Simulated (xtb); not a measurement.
**AlHBr2O (SMILES [OH][Al]([Br])[Br]) at 4 levels**

Aim: a comparison of 4 runs (GFN-FF, GFN2-xTB, GFN0-xTB, GFN1-xTB) of AlHBr2O. 

The calculation is run with xtb 6.7.1.

2 further runs of the same task are left out: 2 set aside as unsound or not needed.

**1. Starting point**

The species is AlHBr2O (5 atoms), meant as a singlet with charge 0. As SMILES, `[OH][Al]([Br])[Br]`. The shape comes from GFN2-xTB, which is rough for such elements, and wasn't checked as a minimum.

Bond lengths: O1–Al2 1.632 Å, Al2–Br3 2.245 Å, Al2–Br4 2.245 Å, O1–H5 0.945 Å. Angles: O1–Al2–Br3 119.5°, O1–Al2–Br4 119.4°, Br3–Al2–Br4 121.1°, Al2–O1–H5 179.8°.

**2. Energy and gradient at GFN-FF (run 1)**

The input, coord:

```
$coord
      0.154315035337      2.315727084900      0.167448631903  o
     -0.051419447851     -0.752677915438     -0.054254037038  al
      2.782338259593     -3.184320800823      1.958020826770  br
     -3.165291258748     -2.472158613497     -2.364746580573  br
      0.280038514408      4.093430244858      0.293531158938  h
$end
```

Launch:

```console
$ xtb --gff --grad -- coord > xtb.out 2> xtb.err
```

Log:

```text
* xtb version 6.7.1
[...]
         ::                     SUMMARY                     ::
         :::::::::::::::::::::::::::::::::::::::::::::::::::::
         :: total energy              -0.398446280398 Eh    ::
         :: gradient norm              0.049728349682 Eh/a0 ::
         ::.................................................::
         :: bond energy               -0.369214468390 Eh    ::
         :: angle energy               0.000001254715 Eh    ::
         :: torsion energy             0.000000000000 Eh    ::
         :: repulsion energy           0.051454078146 Eh    ::
         :: electrostat energy        -0.078364691500 Eh    ::
         :: dispersion energy         -0.002365344549 Eh    ::
         :: HB energy                 -0.000000000147 Eh    ::
         :: XB energy                  0.000000000000 Eh    ::
         :: bonded atm energy          0.000042891326 Eh    ::
         :: external energy            0.000000000000 Eh    ::
         :: add. restraining           0.000000000000 Eh    ::
         :: total charge              -0.000000000000 e     ::
[...]
molecular dipole:
                 x           y           z       tot (Debye)
 q only:        0.022       0.300       0.021       0.766
           -------------------------------------------------
          | TOTAL ENERGY               -0.398446280398 Eh   |
          | GRADIENT NORM               0.049728349682 Eh/α |
           -------------------------------------------------
########################################################################
[WARNING] Runtime exception occurred
-1- gfnff_setup: Could not read topology file.
########################################################################
[...]
```

Standard error:

```text
normal termination of xtb
```

It took 0.021 s on 1 thread of Intel Xeon 6975P-C (Granite Rapids), shared host.

**3. Energy and gradient at GFN2-xTB (run 2)**

The input, detailed.inp:

```
$chrg 0
$spin 0
$end
```

coord is that of step 2.

Launch:

```console
$ xtb coord --json --grad --input detailed.inp --gfn 2 | tee run.log
```

Log:

```text
* xtb version 6.7.1
[...]
          :  # basis functions                  35          :
[...]
          :  # electrons                        24          :
[...]
          :  Hamiltonian                  GFN2-xTB          :
[...]
          :  net charge                          0          :
          :  unpaired electrons                  0          :
[...]
   *** convergence criteria satisfied after 16 iterations ***
[...]
         ::                     SUMMARY                     ::
         :::::::::::::::::::::::::::::::::::::::::::::::::::::
         :: total energy             -14.016785647205 Eh    ::
         :: gradient norm              0.000394903451 Eh/a0 ::
         :: HOMO-LUMO gap              4.295803527933 eV    ::
         ::.................................................::
         :: SCC energy               -14.080266498973 Eh    ::
         :: -> isotropic ES            0.068114260386 Eh    ::
         :: -> anisotropic ES         -0.000031475995 Eh    ::
         :: -> anisotropic XC         -0.017186205460 Eh    ::
         :: -> dispersion             -0.003440458207 Eh    ::
         :: repulsion energy           0.063480851768 Eh    ::
         :: add. restraining           0.000000000000 Eh    ::
         :: total charge              -0.000000000000 e     ::
         :::::::::::::::::::::::::::::::::::::::::::::::::::::
[...]
        12        2.0000           -0.4399470             -11.9716 (HOMO)
        13                         -0.2820791              -7.6758 (LUMO)
[...]
     #   Z          covCN         q      C6AA      α(0)
     1   8 o        1.542    -0.468    22.299     6.370
     2  13 al       2.321     0.449   104.947    21.866
     3  35 br       0.794    -0.154   188.890    22.158
     4  35 br       0.794    -0.154   188.887    22.158
     5   1 h        0.807     0.327     0.646     1.262
[...]
     #   Z sym  total        # sym  WBO       # sym  WBO       # sym  WBO
 ---------------------------------------------------------------------------
     1   8 o    2.306 --     2 al   1.380     5 h    0.851
     2  13 al   3.906 --     1 o    1.380     4 br   1.249     3 br   1.249
     3  35 br   1.390 --     2 al   1.249
     4  35 br   1.390 --     2 al   1.249
     5   1 h    0.893 --     1 o    0.851
 ---------------------------------------------------------------------------
[...]
molecular dipole:
                 x           y           z       tot (Debye)
 q only:        0.055       0.784       0.055
   full:        0.120       1.754       0.125       4.480
molecular quadrupole (traceless):
[...]
          | TOTAL ENERGY              -14.016785647205 Eh   |
          | GRADIENT NORM               0.000394903451 Eh/α |
          | HOMO-LUMO GAP               4.295803527933 eV   |
           -------------------------------------------------
[...]
```

Standard error:

```text
normal termination of xtb
```

Run time: 0.03 s. Hardware: 1 thread of Intel Xeon 6975P-C (Granite Rapids), shared host.

Run 3 isn't shown in full; the table further down has it.

**4. Energy and gradient at GFN1-xTB (run 4)**

The input, input.xyz:

```xyz
5

O      0.08166     1.22543     0.08861
Al    -0.02721    -0.39830    -0.02871
Br     1.47235    -1.68507     1.03614
Br    -1.67500    -1.30821    -1.25137
H      0.14819     2.16615     0.15533
```

Launch:

```console
$ xtb input.xyz --gfn 1 --grad --json > xtb.out 2> xtb.err
```

Log:

```text
* xtb version 6.7.1
[...]
          :  # basis functions                  36          :
[...]
          :  # electrons                        24          :
[...]
          :  Hamiltonian                  GFN1-xTB          :
[...]
          :  net charge                          0          :
          :  unpaired electrons                  0          :
[...]
   *** convergence criteria satisfied after 9 iterations ***
[...]
         ::                     SUMMARY                     ::
         :::::::::::::::::::::::::::::::::::::::::::::::::::::
         :: total energy             -14.486503208150 Eh    ::
         :: gradient norm              0.020300683375 Eh/a0 ::
         :: HOMO-LUMO gap              4.820320132979 eV    ::
         ::.................................................::
         :: SCC energy               -14.554556983168 Eh    ::
         :: -> electrostatic           0.051398547464 Eh    ::
         :: repulsion energy           0.069830944967 Eh    ::
         :: dispersion energy         -0.001777169919 Eh    ::
         :: halogen bond corr.        -0.000000000030 Eh    ::
         :: add. restraining           0.000000000000 Eh    ::
         :: total charge               0.000000000000 e     ::
         :::::::::::::::::::::::::::::::::::::::::::::::::::::
[...]
        12        2.0000           -0.4432609             -12.0617 (HOMO)
        13                         -0.2661174              -7.2414 (LUMO)
[...]
     #   Z sym  total        # sym  WBO       # sym  WBO       # sym  WBO
 ---------------------------------------------------------------------------
     1   8 O    2.088 --     2 Al   1.205     5 H    0.834
     2  13 Al   3.897 --     4 Br   1.339     3 Br   1.339     1 O    1.205
     3  35 Br   1.458 --     2 Al   1.339
     4  35 Br   1.458 --     2 Al   1.339
     5   1 H    0.868 --     1 O    0.834
 ---------------------------------------------------------------------------
[...]
          | TOTAL ENERGY              -14.486503208150 Eh   |
          | GRADIENT NORM               0.020300683375 Eh/α |
          | HOMO-LUMO GAP               4.820320132979 eV   |
           -------------------------------------------------
[...]
```

Standard error:

```text
normal termination of xtb
```

It took 0.038 s on 1 thread of Intel Xeon 6975P-C (Granite Rapids), shared host.

**5. All runs side by side**

```
run     level  energy (Eh)  dipole moment (D)  dispersion energy (kJ/mol)  largest force (eV/Å)  wall time
  1    GFN-FF    -0.398446               0.77                       -6.21                 1.434    0.021 s
  2  GFN2-xTB   -14.016786               4.48                       -9.03                 0.014     0.03 s
  3  GFN0-xTB   -12.488087               2.31                       -3.24                 0.188     0.03 s
  4  GFN1-xTB   -14.486503               2.64                       -4.67                 0.619    0.038 s
```

**6. Results**

| quantity | value |
| --- | --- |
| run 4: total energy | -14.48650 Eh |
| run 4: dipole moment | 2.64 D |
| run 4: HOMO energy | -12.06 eV |
| run 4: LUMO energy | -7.24 eV |
| run 4: HOMO–LUMO gap | 4.82 eV |
| run 4: dispersion energy | -4.67 kJ/mol |
| run 4: largest force on an atom | 0.619 eV/Å |

In words: The dipole moment (its size) runs from 0.77 D (GFN-FF) to 4.48 D (GFN2-xTB). Over runs 2, 3, 4 the HOMO–LUMO gap runs from 4.30 eV (GFN2-xTB) to 4.84 eV (GFN0-xTB). Force-field and semi-empirical energies have zeros of their own, so their totals don't compare. All runs together took 0.12 s, the longest 0.038 s.
